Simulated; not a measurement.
# C6H8CuN3 (Cu(IMe)(CN)): the cost of one run

Method: the settings change from run to run; program: unnamed code, Gaussian basis.

## Step 1: The relaxed structure

The structure was relaxed beforehand with PBE-D4/def2-SVP.

18 atoms, charge 0, spin multiplicity 1.

Atoms are counted from 1 here; the program's logs count them from 0.

Bond lengths: Cu1–C2 1.895 Å, Cu1–C17 1.864 Å, C2–N3 1.370 Å, C2–N7 1.370 Å, N3–C4 1.455 Å, N3–C5 1.386 Å, C4–H9 1.108 Å, C4–H10 1.108 Å, C4–H11 1.106 Å, C5–C6 1.372 Å, C5–H12 1.094 Å, C6–N7 1.386 Å, C6–H13 1.094 Å, N7–C8 1.455 Å, C8–H14 1.106 Å, C8–H15 1.108 Å, C8–H16 1.108 Å, C17–N18 1.179 Å. Angles: C2–Cu1–C17 179.8°, Cu1–C2–N3 127.9°, Cu1–C2–N7 128.0°, N3–C2–N7 104.1°, C2–N3–C4 123.4°, C2–N3–C5 111.5°, C4–N3–C5 125.1°, N3–C4–H9 110.7°, N3–C4–H10 110.7°, N3–C4–H11 107.7°, H9–C4–H10 109.3°, H9–C4–H11 109.2°, H10–C4–H11 109.2°, N3–C5–C6 106.5°, N3–C5–H12 122.7°, C6–C5–H12 130.7°, C5–C6–N7 106.5°, C5–C6–H13 130.7° and more.

## Step 2: r2SCAN0/STO-3G

Set apart from the defaults: charge -1, multiplicity 2, D4 dispersion.

Input file in.yaml:

```yaml
crystal:
  periodic: [false, false, false]
  atoms:
    - {symbol: Cu, position_ang: [-0.052652, 0.089169, -2.096543]}
    - {symbol: C, position_ang: [-0.005532, 0.011572, -0.203445]}
    - {symbol: N, position_ang: [-0.861101, -0.655185, 0.632736]}
    - {symbol: C, position_ang: [-1.991306, -1.440810, 0.161804]}
    - {symbol: C, position_ang: [-0.507247, -0.483737, 1.961927]}
    - {symbol: C, position_ang: [0.606681, 0.317037, 1.968577]}
    - {symbol: N, position_ang: [0.892835, 0.604745, 0.643152]}
    - {symbol: C, position_ang: [1.999632, 1.430649, 0.185801]}
    - {symbol: H, position_ang: [-1.882663, -2.502175, 0.461035]}
    - {symbol: H, position_ang: [-2.941853, -1.041343, 0.567484]}
    - {symbol: H, position_ang: [-2.010584, -1.374697, -0.942477]}
    - {symbol: H, position_ang: [-1.065993, -0.936991, 2.786449]}
    - {symbol: H, position_ang: [1.207556, 0.697836, 2.800092]}
    - {symbol: H, position_ang: [1.961711, 1.462573, -0.919486]}
    - {symbol: H, position_ang: [1.909858, 2.461144, 0.583108]}
    - {symbol: H, position_ang: [2.968668, 0.998297, 0.504776]}
    - {symbol: C, position_ang: [-0.099194, 0.159905, -3.958456]}
    - {symbol: N, position_ang: [-0.128815, 0.202000, -5.136524]}
basis:
  gaussian: {orbitals: STO-3G}
total_charge: -1
magnetization: {spin_polarized: true, initial_magnetization: 1}
hamiltonian: {xc: {name: r2SCAN0}, dispersion: d4}
scf: {omitted_lower_state_checks: [starts]}
```

On the command line:

```bash
> dft run in.yaml --threads 2 --pin off --events-out ev --progress --plain --max-ram 32768MiB --backend cpu
```

Q: Estimate wall time and peak memory on 2 threads of AMD EPYC 7R13, shared host.

About 1.8 min, with a peak of 0.64 GiB.
